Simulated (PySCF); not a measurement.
# CH₇BClNSi: core binding energies at several levels of theory, part 4 of 4

PySCF 2.14.0. Atoms count from 0.

**10. X-ray photoelectron lines: SCAN, non-relativistic**

The job: settings as JSON, then the geometry in Å.

```
{"job": {"kind": "xps", "x2c": false}, "charge": 0, "multiplicity": 1}
N     -1.991448     0.066784     0.013348
B     -0.877208    -0.053996    -0.814921
C      0.430496    -0.796057    -0.334890
Si     1.515760     0.340625     0.668567
Cl     1.864016     2.100521    -0.379654
H     -2.826040     0.564711    -0.264665
H     -2.041534    -0.316379     0.949147
H     -0.937509     0.456855    -1.910718
H      1.021166    -1.168268    -1.186720
H      0.204724    -1.651328     0.328740
H      2.847477    -0.260054     0.972454
H      0.846962     0.712020     1.950246
```

Level: delta-SCF UKS SCAN, pcX-2 on the ionised atom, pcseg-1 elsewhere, non-relativistic.

The log of the run:

```text
ground state, core basis on atom 0 (N), 144 functions
  cycle   1  E = -871.58948058  |g| = 5.77e-01
  cycle   2  E = -871.50991700  |g| = 7.97e-01
  cycle   3  E = -871.67378917  |g| = 8.53e-02
  cycle   4  E = -871.67515481  |g| = 4.44e-02
  cycle   5  E = -871.67562247  |g| = 1.01e-02
  cycle   6  E = -871.67564608  |g| = 2.78e-03
  cycle   7  E = -871.67564970  |g| = 1.09e-03
  cycle   8  E = -871.67565019  |g| = 2.34e-04
  E(ground) = -871.71740036 Eh
hole in N 1s of atom 0
  cycle   1  E = -856.09215618  |g| = 1.85e+00
  cycle   2  E = -854.68202319  |g| = 2.26e+00
  cycle   3  E = -856.65724517  |g| = 4.79e-01
  cycle   4  E = -856.76418747  |g| = 1.88e-01
  cycle   5  E = -856.78542452  |g| = 5.96e-02
  cycle   6  E = -856.78729028  |g| = 1.53e-02
  cycle   7  E = -856.78742504  |g| = 6.62e-03
  cycle   8  E = -856.78745675  |g| = 2.05e-03
  cycle   9  E = -856.78745729  |g| = 1.32e-03
  cycle  10  E = -856.78745887  |g| = 2.89e-04
  E(ion) = -856.82796854 Eh   <S^2> = 0.7640   hole on atom = 1.000   binding energy = 405.162 eV
ground state, core basis on atom 1 (B), 144 functions
  cycle   1  E = -871.65756733  |g| = 3.91e-02
  cycle   2  E = -871.65752517  |g| = 2.48e-02
  cycle   3  E = -871.65765978  |g| = 1.18e-02
  cycle   4  E = -871.65769359  |g| = 4.43e-03
  cycle   5  E = -871.65769661  |g| = 3.60e-04
  E(ground) = -871.70275546 Eh
hole in B 1s of atom 1
  cycle   1  E = -864.06073297  |g| = 1.17e+00
  cycle   2  E = -862.05832545  |g| = 1.87e+00
  cycle   3  E = -864.27801164  |g| = 5.19e-01
  cycle   4  E = -864.41941586  |g| = 3.11e-01
  cycle   5  E = -864.45449106  |g| = 1.63e-01
  cycle   6  E = -864.46654854  |g| = 4.97e-02
  cycle   7  E = -864.46802208  |g| = 1.68e-02
  cycle   8  E = -864.46824653  |g| = 7.10e-03
  cycle   9  E = -864.46832648  |g| = 4.95e-03
  cycle  10  E = -864.46838029  |g| = 2.94e-03
  cycle  11  E = -864.46841220  |g| = 1.52e-03
  cycle  12  E = -864.46841624  |g| = 7.99e-04
  cycle  13  E = -864.46841717  |g| = 2.91e-04
  E(ion) = -864.51346420 Eh   <S^2> = 0.8126   hole on atom = 1.000   binding energy = 195.631 eV
ground state, core basis on atom 2 (C), 144 functions
  cycle   1  E = -871.66382866  |g| = 3.95e-02
  cycle   2  E = -871.66378551  |g| = 1.94e-02
  cycle   3  E = -871.66378542  |g| = 1.90e-02
  cycle   4  E = -871.66387776  |g| = 2.69e-03
  cycle   5  E = -871.66387743  |g| = 3.81e-04
  E(ground) = -871.70760665 Eh
hole in C 1s of atom 2
  cycle   1  E = -860.43955946  |g| = 1.51e+00
  cycle   2  E = -859.72439398  |g| = 1.82e+00
  cycle   3  E = -860.94878608  |g| = 3.77e-01
  cycle   4  E = -860.98253266  |g| = 2.49e-01
  cycle   5  E = -861.01319650  |g| = 5.79e-02
  cycle   6  E = -861.01450173  |g| = 1.82e-02
  cycle   7  E = -861.01468025  |g| = 6.56e-03
  cycle   8  E = -861.01471024  |g| = 1.43e-03
  cycle   9  E = -861.01471337  |g| = 5.97e-04
  cycle  10  E = -861.01471353  |g| = 1.72e-04
  E(ion) = -861.05643460 Eh   <S^2> = 0.7669   hole on atom = 1.000   binding energy = 289.833 eV
ground state, core basis on atom 3 (Si), 155 functions
  cycle   1  E = -871.70373507  |g| = 2.92e-02
  cycle   2  E = -871.70366500  |g| = 2.63e-02
  cycle   3  E = -871.70383788  |g| = 8.12e-03
  cycle   4  E = -871.70385195  |g| = 3.30e-03
  cycle   5  E = -871.70385767  |g| = 6.27e-04
  cycle   6  E = -871.70385725  |g| = 1.37e-04
  E(ground) = -871.70703222 Eh
hole in Si 1s of atom 3
  cycle   1  E = -802.91506974  |g| = 4.32e+00
  cycle   2  E = -802.49009458  |g| = 2.34e+00
  cycle   3  E = -803.13955834  |g| = 1.13e+00
  cycle   4  E = -803.89990410  |g| = 3.58e-01
  cycle   5  E = -803.95341865  |g| = 1.71e-01
  cycle   6  E = -803.96692951  |g| = 6.32e-02
  cycle   7  E = -803.96887081  |g| = 1.83e-02
  cycle   8  E = -803.96908382  |g| = 5.79e-03
  cycle   9  E = -803.96910250  |g| = 2.17e-03
  cycle  10  E = -803.96910647  |g| = 9.53e-04
  cycle  11  E = -803.96910803  |g| = 3.77e-04
  E(ion) = -803.97725030 Eh   <S^2> = 0.7525   hole on atom = 1.000   binding energy = 1843.021 eV
hole in Si 2p of atom 3
  cycle   1  E = -867.40613011  |g| = 1.23e+00
  cycle   2  E = -867.05437092  |g| = 1.28e+00
  cycle   3  E = -867.63844505  |g| = 3.80e-01
  cycle   4  E = -867.72645809  |g| = 1.06e-01
  cycle   5  E = -867.73151898  |g| = 5.17e-02
  cycle   6  E = -867.73276746  |g| = 1.86e-02
  cycle   7  E = -867.73293836  |g| = 4.87e-03
  cycle   8  E = -867.73295295  |g| = 1.13e-03
  cycle   9  E = -867.73295370  |g| = 3.63e-04
  E(ion) = -867.74523702 Eh   <S^2> = 0.7519   hole on atom = 1.003   binding energy = 107.806 eV
  2p3/2 = 107.539 eV   2p1/2 = 108.160 eV
ground state, core basis on atom 4 (Cl), 155 functions
  cycle   1  E = -871.68777011  |g| = 4.13e-02
  cycle   2  E = -871.68767507  |g| = 3.58e-02
  cycle   3  E = -871.68797330  |g| = 9.41e-03
  cycle   4  E = -871.68799312  |g| = 3.10e-03
  cycle   5  E = -871.68799738  |g| = 6.25e-04
  cycle   6  E = -871.68799845  |g| = 3.12e-04
  E(ground) = -871.71363892 Eh
hole in Cl 1s of atom 4
  cycle   1  E = -766.88239878  |g| = 5.42e+00
  cycle   2  E = -767.28381968  |g| = 2.16e+00
  cycle   3  E = -767.82256531  |g| = 7.71e-01
  cycle   4  E = -768.06244125  |g| = 3.17e-01
  cycle   5  E = -768.10098899  |g| = 1.51e-01
  cycle   6  E = -768.11093767  |g| = 3.48e-02
  cycle   7  E = -768.11127769  |g| = 2.20e-02
  cycle   8  E = -768.11154528  |g| = 2.93e-03
  cycle   9  E = -768.11155083  |g| = 9.01e-04
  cycle  10  E = -768.11155040  |g| = 2.30e-04
  E(ion) = -768.14707759 Eh   <S^2> = 0.7520   hole on atom = 1.000   binding energy = 2818.190 eV
hole in Cl 2p of atom 4
  cycle   1  E = -863.63904557  |g| = 1.70e+00
  cycle   2  E = -863.65533499  |g| = 1.23e+00
  cycle   3  E = -864.06277523  |g| = 2.53e-01
  cycle   4  E = -864.08634501  |g| = 1.63e-01
  cycle   5  E = -864.09857150  |g| = 4.82e-02
  cycle   6  E = -864.09953422  |g| = 2.02e-02
  cycle   7  E = -864.09973675  |g| = 5.36e-03
  cycle   8  E = -864.09975263  |g| = 9.43e-04
  cycle   9  E = -864.09975290  |g| = 2.74e-04
  E(ion) = -864.13513155 Eh   <S^2> = 0.7515   hole on atom = 1.001   binding energy = 206.222 eV
  2p3/2 = 205.641 eV   2p1/2 = 207.267 eV
```

Wall time 36 s (1 thread of Arm Neoverse V1, shared host); peak memory 0.58 GiB.

The holes in one table. −ε is the ground-state orbital energy:

```
       hole  stands for                   environment  ΔSCF (eV; 2p as the shell's mean)  −ε (eV)   ⟨S²⟩
  N1s on N0          N0     nitrogen bonded to B, 2 H                             405.16    385.9  0.764
  B1s on B1          B1       boron bonded to C, N, H                             195.63    179.8  0.813
  C1s on C2          C2    sp3 CH2 bonded to B and Si                             289.83    273.1  0.767
Si1s on Si3         Si3  silicon bonded to C, Cl, 2 H                            1843.02   1790.0  0.752
Si2p on Si3         Si3  silicon bonded to C, Cl, 2 H                             107.75     97.0  0.752
Cl1s on Cl4         Cl4         chlorine bonded to Si                            2818.19   2753.3  0.752
Cl2p on Cl4         Cl4         chlorine bonded to Si                             206.18    193.0  0.751
```

With the spin-orbit splitting: Si3 2p3/2 107.54, 2p1/2 108.16 eV; Cl4 2p3/2 205.64, 2p1/2 207.27 eV. The table gives each 2p level as the mean over the whole 2p shell (two parts 2p3/2, one part 2p1/2), which differs a little from the single hole in the log.

**11. What came out**

The summary covers parts 1 to 4.

| quantity | value |
| --- | --- |
| point group | C1 |
| rotational constants (main isotopes) | 4.88, 1.66, 1.42 GHz |
| N1s binding energies, SCAN/pcX-2 | N0 405.37 eV |
| B1s binding energies, SCAN/pcX-2 | B1 195.67 eV |
| C1s binding energies, SCAN/pcX-2 | C2 289.94 eV |
| Si1s binding energies, SCAN/pcX-2 | Si3 1847.37 eV |
| Si2p binding energies, SCAN/pcX-2 | Si3 107.70 eV |
| Cl1s binding energies, SCAN/pcX-2 | Cl4 2828.23 eV |
| Cl2p binding energies, SCAN/pcX-2 | Cl4 206.19 eV |
| N1s binding energies, B3LYP/pcX-2 | N0 405.30 eV |
| B1s binding energies, B3LYP/pcX-2 | B1 195.96 eV |
| C1s binding energies, B3LYP/pcX-2 | C2 289.94 eV |
| Si1s binding energies, B3LYP/pcX-2 | Si3 1845.98 eV |
| Si2p binding energies, B3LYP/pcX-2 | Si3 107.63 eV |
| Cl1s binding energies, B3LYP/pcX-2 | Cl4 2825.78 eV |
| Cl2p binding energies, B3LYP/pcX-2 | Cl4 205.77 eV |
| N1s binding energies, PBE0/pcX-2 | N0 404.81 eV |
| B1s binding energies, PBE0/pcX-2 | B1 195.29 eV |
| C1s binding energies, PBE0/pcX-2 | C2 289.48 eV |
| Si1s binding energies, PBE0/pcX-2 | Si3 1845.16 eV |
| Si2p binding energies, PBE0/pcX-2 | Si3 107.31 eV |
| Cl1s binding energies, PBE0/pcX-2 | Cl4 2825.17 eV |
| Cl2p binding energies, PBE0/pcX-2 | Cl4 205.59 eV |
| N1s binding energies, PBE/pcX-2 | N0 404.50 eV |
| B1s binding energies, PBE/pcX-2 | B1 194.81 eV |
| C1s binding energies, PBE/pcX-2 | C2 289.10 eV |
| Si1s binding energies, PBE/pcX-2 | Si3 1843.93 eV |
| Si2p binding energies, PBE/pcX-2 | Si3 106.91 eV |
| Cl1s binding energies, PBE/pcX-2 | Cl4 2823.69 eV |
| Cl2p binding energies, PBE/pcX-2 | Cl4 205.13 eV |
| N1s binding energies, HF/pcX-2 | N0 404.92 eV |
| C1s binding energies, HF/pcX-2 | C2 289.69 eV |
| Si1s binding energies, HF/pcX-2 | Si3 1848.38 eV |
| Si2p binding energies, HF/pcX-2 | Si3 107.25 eV |
| Cl1s binding energies, HF/pcX-2 | Cl4 2829.25 eV |
| Cl2p binding energies, HF/pcX-2 | Cl4 205.70 eV |
| N1s binding energies, SCAN/pcX-1 | N0 405.40 eV |
| B1s binding energies, SCAN/pcX-1 | B1 195.68 eV |
| C1s binding energies, SCAN/pcX-1 | C2 289.94 eV |
| Si1s binding energies, SCAN/pcX-1 | Si3 1847.47 eV |
| Si2p binding energies, SCAN/pcX-1 | Si3 107.90 eV |
| Cl1s binding energies, SCAN/pcX-1 | Cl4 2828.25 eV |
| Cl2p binding energies, SCAN/pcX-1 | Cl4 206.29 eV |
| N1s binding energies, SCAN/def2-TZVP | N0 405.86 eV |
| B1s binding energies, SCAN/def2-TZVP | B1 196.03 eV |
| C1s binding energies, SCAN/def2-TZVP | C2 290.35 eV |
| Si1s binding energies, SCAN/def2-TZVP | Si3 1851.20 eV |
| Si2p binding energies, SCAN/def2-TZVP | Si3 107.92 eV |
| Cl1s binding energies, SCAN/def2-TZVP | Cl4 2832.39 eV |
| Cl2p binding energies, SCAN/def2-TZVP | Cl4 206.75 eV |
| N1s binding energies, SCAN/pcX-2, non-relativistic | N0 405.16 eV |
| B1s binding energies, SCAN/pcX-2, non-relativistic | B1 195.63 eV |
| C1s binding energies, SCAN/pcX-2, non-relativistic | C2 289.83 eV |
| Si1s binding energies, SCAN/pcX-2, non-relativistic | Si3 1843.02 eV |
| Si2p binding energies, SCAN/pcX-2, non-relativistic | Si3 107.75 eV |
| Cl1s binding energies, SCAN/pcX-2, non-relativistic | Cl4 2818.19 eV |
| Cl2p binding energies, SCAN/pcX-2, non-relativistic | Cl4 206.18 eV |

**Reading.** Single values in the summary come from the first run of each kind that ended normally (SCAN/pcX-2), which need not be the best level. Relaxing lowered the energy by 0.222 eV in 11 steps; the close pair that moved most is C2–Si3, from 1.939 to 1.865 Å.
